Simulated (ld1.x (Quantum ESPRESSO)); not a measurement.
# A TM potential for rhenium, from input to tests

Do these settings give a usable potential? It is generated, then checked for transferability, scattering, ghosts and hardness.

Program: ld1.x (Quantum ESPRESSO) 7.5. Reference atom: revPBE, fully relativistic, spherical and spin-unpolarised. All values are calculated.

### Step 1. The design

The settings as typed:

| Item | Value |
| --- | --- |
| element | rhenium (Re, Z = 75) |
| type | norm-conserving Troullier–Martins (Kleinman–Bylander form) |
| frozen core | [Xe] 4f14 |
| valence charge | 7 |
| reference configuration | 5d5 6s2 6p0 |
| partial waves | 6s (bound): rc 2.75 bohr; 6p (bound, empty): rc 3.75 bohr; 5d (bound): rc 1.80 bohr |
| local potential | the d channel |
| core correction | Bessel-smoothed model core inside 1.35 bohr |

### Step 2. Generating the potential

The input, Re.in:

```
 &input
   title='Re', zed=75., rel=2, dft='REVPBE', iswitch=3,
   config='[Xe] 4f14 5d5 6s2 6p0', rel_dist='average',
   nld=5, rlderiv=4.05, eminld=-2.0, emaxld=5.0, deld=0.02
 /
 &inputp
   pseudotype=2, tm=.true., lloc=2,
   nlcc=.true., new_core_ps=.true., rcore=1.35,
   file_pseudopw='Re.UPF', file_wfcaegen='ae.wfc', file_wfcncgen='nc.wfc', file_beta='beta', file_chi='chi'
 /
3
6S  1  0   2.00   0.00  2.75  2.75  0.0
6P  2  1   0.00   0.00  3.75  3.75  0.0
5D  3  2   5.00   0.00  1.80  1.80  0.0
 &test
   configts(1)='5d5 6s2 6p0'
 /
```

The run is started by

```sh
ld1.x < Re.in > Re.out
```

The output, Re.out (without the banner and most projector matrices):

```text
     Program LD1 v.7.5
     --------------------------- All-electron run ----------------------------

     Re
     dirac relativistic calculation

     atomic number is 75.00
     dft =REVPBE   lsd =0 sic =0 latt =0  beta=0.20 tr2=1.0E-14
     Exchange-correlation= REVPBE
                           (   1   4   4   4   0   0   0)
     mesh =1275 r(mesh) = 100.23444 a.u. xmin = -7.00 dx = 0.01250
     1 Ry =  13.60569312 eV, c = 137.03599908

     n l j   nl                  e(Ry)          e(Ha)          e(eV)
     Spin orbit split results
     1 0 0.5 1S 1( 2.00)     -5259.9291     -2629.9646    -71564.9814
     2 0 0.5 2S 1( 2.00)      -911.3082      -455.6541    -12398.9794
     2 1 0.5 2P 1( 2.00)      -871.8238      -435.9119    -11861.7673
     2 1 1.5 2P 1( 4.00)      -766.0022      -383.0011    -10421.9912
     3 0 0.5 3S 1( 2.00)      -210.9685      -105.4842     -2870.3723
     3 1 0.5 3P 1( 2.00)      -193.3806       -96.6903     -2631.0770
     3 1 1.5 3P 1( 4.00)      -170.3985       -85.1992     -2318.3893
     4 0 0.5 4S 1( 2.00)       -44.0264       -22.0132      -599.0099
     4 1 0.5 4P 1( 2.00)       -36.6935       -18.3467      -499.2399
     4 1 1.5 4P 1( 4.00)       -31.3336       -15.6668      -426.3158
     3 2 1.5 3D 1( 4.00)      -140.9356       -70.4678     -1917.5267
     3 2 2.5 3D 1( 6.00)      -135.9479       -67.9739     -1849.6648
     5 0 0.5 5S 1( 2.00)        -6.2470        -3.1235       -84.9944
     5 1 0.5 5P 1( 2.00)        -4.0337        -2.0168       -54.8810
     5 1 1.5 5P 1( 4.00)        -3.2276        -1.6138       -43.9142
     4 2 1.5 4D 1( 4.00)       -19.3143        -9.6571      -262.7840
     4 2 2.5 4D 1( 6.00)       -18.3241        -9.1620      -249.3116
     4 3 2.5 4F 1( 6.00)        -3.1998        -1.5999       -43.5349
     4 3 3.5 4F 1( 8.00)        -3.0152        -1.5076       -41.0237
     5 2 1.5 5D 1( 2.00)        -0.4306        -0.2153        -5.8587
     5 2 2.5 5D 1( 3.00)        -0.3658        -0.1829        -4.9765
     6 0 0.5 6S 1( 2.00)        -0.4326        -0.2163        -5.8852
     6 1 0.5 6P 1( 0.00)        -0.1221        -0.0610        -1.6608
     6 1 1.5 6P 1( 0.00)        -0.0854        -0.0427        -1.1618
     Averaged results
     1 0     1S 1( 2.00)     -5259.9291     -2629.9646    -71564.9814
     2 0     2S 1( 2.00)      -911.3082      -455.6541    -12398.9794
     2 1     2P 1( 6.00)      -801.2761      -400.6380    -10901.9166
     3 0     3S 1( 2.00)      -210.9685      -105.4842     -2870.3723
     3 1     3P 1( 6.00)      -178.0592       -89.0296     -2422.6186
     4 0     4S 1( 2.00)       -44.0264       -22.0132      -599.0099
     4 1     4P 1( 6.00)       -33.1202       -16.5601      -450.6238
     3 2     3D 1(10.00)      -137.9430       -68.9715     -1876.8096
     5 0     5S 1( 2.00)        -6.2470        -3.1235       -84.9944
     5 1     5P 1( 6.00)        -3.4963        -1.7482       -47.5698
     4 2     4D 1(10.00)       -18.7201        -9.3601      -254.7006
     4 3     4F 1(14.00)        -3.0943        -1.5471       -42.1000
     5 2     5D 1( 5.00)        -0.3917        -0.1959        -5.3294
     6 0     6S 1( 2.00)        -0.4326        -0.2163        -5.8852
     6 1     6P 1( 0.00)        -0.0976        -0.0488        -1.3281

     final scf error:  6.8E-15 reached in  30 iterations

     Etot =  -33436.280444 Ry,  -16718.140222 Ha, -454923.770889 eV

     Ekin =   37822.627945 Ry,   18911.313973 Ha,  514603.068927 eV
     Encl =  -83659.875072 Ry,  -41829.937536 Ha,-1138250.586944 eV
     Eh   =   13067.519001 Ry,    6533.759500 Ha,  177792.653406 eV
     Exc  =    -666.552317 Ry,    -333.276159 Ha,   -9068.906279 eV

     normalization and overlap integrals

     s(1S/1S) =  1.000000  <r> =   0.0180  <r2> =    0.0004  r(max) =   0.0112
     s(2S/2S) =  1.000000  <r> =   0.0756  <r2> =    0.0068  r(max) =   0.0644
     s(2P/2P) =  1.000000  <r> =   0.0625  <r2> =    0.0049  r(max) =   0.0483
     s(2P/2P) =  1.000000  <r> =   0.0705  <r2> =    0.0061  r(max) =   0.0547
     s(3S/3S) =  1.000000  <r> =   0.1969  <r2> =    0.0445  r(max) =   0.1818
     s(3P/3P) =  1.000000  <r> =   0.1870  <r2> =    0.0408  r(max) =   0.1708
     s(3P/3P) =  1.000000  <r> =   0.2019  <r2> =    0.0473  r(max) =   0.1841
     s(4S/4S) =  1.000000  <r> =   0.4404  <r2> =    0.2192  r(max) =   0.4148
     s(4P/4P) =  1.000000  <r> =   0.4450  <r2> =    0.2256  r(max) =   0.4148
     s(4P/4P) =  1.000000  <r> =   0.4784  <r2> =    0.2604  r(max) =   0.4415
     s(3D/3D) =  1.000000  <r> =   0.1765  <r2> =    0.0366  r(max) =   0.1451
     s(3D/3D) =  1.000000  <r> =   0.1811  <r2> =    0.0384  r(max) =   0.1488
     s(5S/5S) =  1.000000  <r> =   1.0367  <r2> =    1.2075  r(max) =   0.9347
     s(5P/5P) =  1.000000  <r> =   1.1374  <r2> =    1.4659  r(max) =   1.0075
     s(5P/5P) =  1.000000  <r> =   1.2399  <r2> =    1.7444  r(max) =   1.0860
     s(4D/4D) =  1.000000  <r> =   0.4934  <r2> =    0.2822  r(max) =   0.4361
     s(4D/4D) =  1.000000  <r> =   0.5048  <r2> =    0.2952  r(max) =   0.4471
     s(4F/4F) =  1.000000  <r> =   0.5761  <r2> =    0.4128  r(max) =   0.4148
     s(4F/4F) =  1.000000  <r> =   0.5849  <r2> =    0.4261  r(max) =   0.4200
     s(5D/5D) =  1.000000  <r> =   1.8804  <r2> =    4.2926  r(max) =   1.3945
     s(5D/5D) =  1.000000  <r> =   1.9709  <r2> =    4.7453  r(max) =   1.4478
     s(6S/6S) =  1.000000  <r> =   3.0733  <r2> =   10.8221  r(max) =   2.5728
     s(6P/6P) =  1.000000  <r> =   4.4120  <r2> =   23.0965  r(max) =   3.3452
     s(6P/6P) =  1.000000  <r> =   5.0579  <r2> =   30.4193  r(max) =   3.7906

     ------------------------ End of All-electron run ------------------------

     --------------------- Generating NC pseudopotential ---------------------

      Generating local pot.: lloc=2, j= 1.50, matching radius rcloc =   1.8000

      Generating local pot.: lloc=2, j= 2.50, matching radius rcloc =   1.8000

      Computing core charge for nlcc:

       r > 1.36 : true rho core
      Core charge pseudized with two Bessel functions
      Integrated core pseudo-charge :  17.28

     Fully relativistic calculation: |psi|^2

     Wfc 6S LC norm =  0.99994837 SC norm =  0.00005104 missing  0.00000059

     Wfc 6P LC norm =  0.99997623 SC norm =  0.00002370 missing  0.00000007

     Wfc 6P LC norm =  0.99998233 SC norm =  0.00001597 missing  0.00000169

      Wfc   6S  rcut= 2.739  Using Troullier-Martins method

      Wfc   6P  rcut= 3.791  Using Troullier-Martins method

      Wfc   6P  rcut= 3.791  Using Troullier-Martins method

     ------------------- End of pseudopotential generation -------------------

     [... the all-electron block is printed once more ...]


     Computing logarithmic derivative in   4.06040
     Computing logarithmic derivative in   4.06040
     Computing the partial wave expansion
     R is outside the sphere for l=    0 j= 0.50
     R is outside the sphere for l=    1 j= 0.50
     R is outside the sphere for l=    1 j= 1.50
       no projector for channel:   2
       no projector for channel:   2

     ---------------------- Testing the pseudopotential ----------------------

     Re
     dirac relativistic calculation

     atomic number is 75.00   valence charge is  7.00
     dft =REVPBE   lsd =0 sic =0 latt =0  beta=0.20 tr2=1.0E-14
     mesh =1275 r(mesh) = 100.23444 xmin = -7.00 dx = 0.01250

     n l  j  nl             e AE (Ry)       e PS (Ry)    De AE-PS (Ry)
     3 2 1.5 5D   1( 2.00)       -0.43061       -0.39064       -0.03997  !
     3 2 2.5 5D   1( 3.00)       -0.36576       -0.39064        0.02487  !
     1 0 0.5 6S   1( 2.00)       -0.43255       -0.43256        0.00000
     2 1 0.5 6P   1( 0.00)       -0.12206       -0.12206       -0.00000
     2 1 1.5 6P   1( 0.00)       -0.08539       -0.08539        0.00000

     eps = 6.6E-15  iter = 15

     Etot =  -33436.280444 Ry,  -16718.140222 Ha, -454923.770889 eV
     Etotps =   -54.832924 Ry,     -27.416462 Ha,    -746.039942 eV

     Ekin =      18.123745 Ry,       9.061873 Ha,     246.586117 eV
     Encl =     -53.928176 Ry,     -26.964088 Ha,    -733.730219 eV
     Ehrt =      19.812493 Ry,       9.906247 Ha,     269.562702 eV
     Ecxc =     -39.827420 Ry,     -19.913710 Ha,    -541.879656 eV
     (Ecc =     -32.958355 Ry,     -16.479178 Ha,    -448.421266 eV)
     Epseu=       0.986434 Ry,       0.493217 Ha,      13.421113 eV

     ---------------------- End of pseudopotential test ----------------------
```

Run time: 2.4 s. Hardware: 1 thread, shared host. This counts the later configuration tests of the new file too.

(Part 1 of 2 ends here.)
